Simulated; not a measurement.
**CH5BOSi: energies of removing a hydrogen**

The task is energies of removing a hydrogen, for CH5BOSi.

Program: the Python package of the program. Level of theory: PBE/6-31G*. These are calculated values, not measurements.

**1. The structure**

Bond lengths: Si1–C2 1.816 Å, C2–B3 1.586 Å, C2–O4 1.363 Å, B3–O4 1.595 Å, Si1–H5 1.521 Å, Si1–H6 1.515 Å, Si1–H7 1.476 Å, C2–H8 1.132 Å, B3–H9 1.140 Å. Angles (14 of 16 angles, heavy atoms first): Si1–C2–B3 115.0°, Si1–C2–O4 111.7°, B3–C2–O4 65.0°, C2–B3–O4 50.7°, C2–O4–B3 64.3°, Si1–C2–H8 120.7°, B3–C2–H8 119.6°, O4–C2–H8 110.8°, C2–Si1–H5 109.9°, C2–Si1–H6 111.6°, C2–Si1–H7 112.7°, C2–B3–H9 139.6°, O4–B3–H9 148.1°, H5–Si1–H6 105.7°.

The script holds or builds the structure itself.

**2. Script**

Input file bde_ch5bosi.py:

```python
'''Cost of removing each kind of hydrogen from CH5BOSi, fragments frozen.'''

import dft as az


def energy(molecule, charge=0, unpaired=0):
    calc = (
        molecule.calculation()
        .basis(gaussian='6-31G*')
        .functional('pbe')
    )
    if charge:
        calc = calc.charge(charge)
    if unpaired:
        calc = calc.spin('collinear', total=unpaired)
    return calc.run(threads=1, backend='cpu').report['free_energy_ev']

def without(molecule, index):
    rest = az.Crystal.molecule()
    for i, site in enumerate(molecule.cartesian_sites):
        if i != index:
            rest = rest.atom(site.symbol, site.position_ang)
    return rest

mol = (
    az.Crystal.molecule()
    .atom('Si', (0.187, 1.0888, -0.2844))
    .atom('C', (0.4905, -0.6897, -0.0793))
    .atom('B', (-0.7434, -1.5217, 0.4688))
    .atom('O', (0.5695, -1.0383, 1.2357))
    .atom('H', (-0.3859, 1.3604, -1.6665))
    .atom('H', (-0.8513, 1.5945, 0.6959))
    .atom('H', (1.4097, 1.8983, -0.1134))
    .atom('H', (1.2943, -1.2116, -0.6825))
    .atom('H', (-1.8819, -1.5269, 0.4085))
)

whole = energy(mol, 0)
hydrogen = energy(az.Crystal.molecule().atom('H', (0, 0, 0)), 0, 1)
print(f'E(molecule) = {whole:.5f} eV, E(H) = {hydrogen:.5f} eV')
for index in [6, 7, 8]:
    radical = energy(without(mol, index), 0, 1)
    print(f'H{index}: homolysis {23.060548 * (radical + hydrogen - whole):.1f} kcal/mol')
    anion = energy(without(mol, index), -1)
    print(f'H{index}: loss of a proton {23.060548 * (anion - whole):.1f} kcal/mol')
```

**3. The run**

Command:

```bash
$ python bde_ch5bosi.py
```

Standard output:

```text
E(molecule) = -11707.28348 eV, E(H) = -13.53580 eV
H6: homolysis 85.8 kcal/mol
H6: loss of a proton 376.4 kcal/mol
H7: homolysis 91.8 kcal/mol
H7: loss of a proton 393.6 kcal/mol
H8: homolysis 98.7 kcal/mol
H8: loss of a proton 378.6 kcal/mol
```

Run time: 17 s. Hardware: 1 thread of Arm Neoverse V1, shared host; peak memory 0.21 GiB.

**4. What the script built**

Run 8 starts from these 8 atoms:

```xyz
8

Si    0.187    1.089   -0.284
C     0.490   -0.690   -0.079
B    -0.743   -1.522    0.469
O     0.570   -1.038    1.236
H    -0.386    1.360   -1.667
H    -0.851    1.595    0.696
H     1.410    1.898   -0.113
H     1.294   -1.212   -0.682
```

Lines on the test bed's own set-up are left out of the output.

**5. The runs side by side**

One row for each of the 8 runs:

| run | system | unpaired or total moment | energy (eV) | <S²> | SCF cycles | CPU time (s) |
| --- | --- | --- | --- | --- | --- | --- |
| 1 | CH5BOSi | not set | -11707.2835 | 0.00 | 16 | 1.5 |
| 2 | H | 1 | -13.5358 | 0.75 | 8 | 0.04 |
| 3 | CH4BOSi | 1 | -11690.0292 | 0.76 | 25 | 3.4 |
| 4 | CH4BOSi, charge -1 | not set | -11690.9613 | 0.00 | 22 | 1.7 |
| 5 | CH4BOSi | 1 | -11689.7656 | 0.75 | 23 | 3.6 |
| 6 | CH4BOSi, charge -1 | not set | -11690.2170 | 0.00 | 22 | 1.9 |
| 7 | CH4BOSi | 1 | -11689.4678 | 0.76 | 23 | 3.3 |
| 8 | CH4BOSi, charge -1 | not set | -11690.8650 | 0.00 | 16 | 1.5 |

Totals carry meaning only in balanced differences at one level of theory.

**6. Outcome**

```
                                              quantity                               value
weakest bond to hydrogen among those tried (homolysis)  H6 (counted from 0), 85.8 kcal/mol
            easiest loss of a proton among those tried                  H6, 376.4 kcal/mol
                                         runs compared                                   8
```

In words: The fragments aren't relaxed and zero-point energy is left out, so these aren't bond dissociation enthalpies. Losing a bare proton in the gas phase costs far more than homolysis, as charges must be parted. All 8 runs converged (8 to 25 cycles). Caveats:
- The geometry is a force-field or estimated start, not a minimum of this method, and the basis set is short of its limit. All parts are taken at fixed geometry, without zero-point energy.
- Anions want diffuse functions, which this basis lacks.
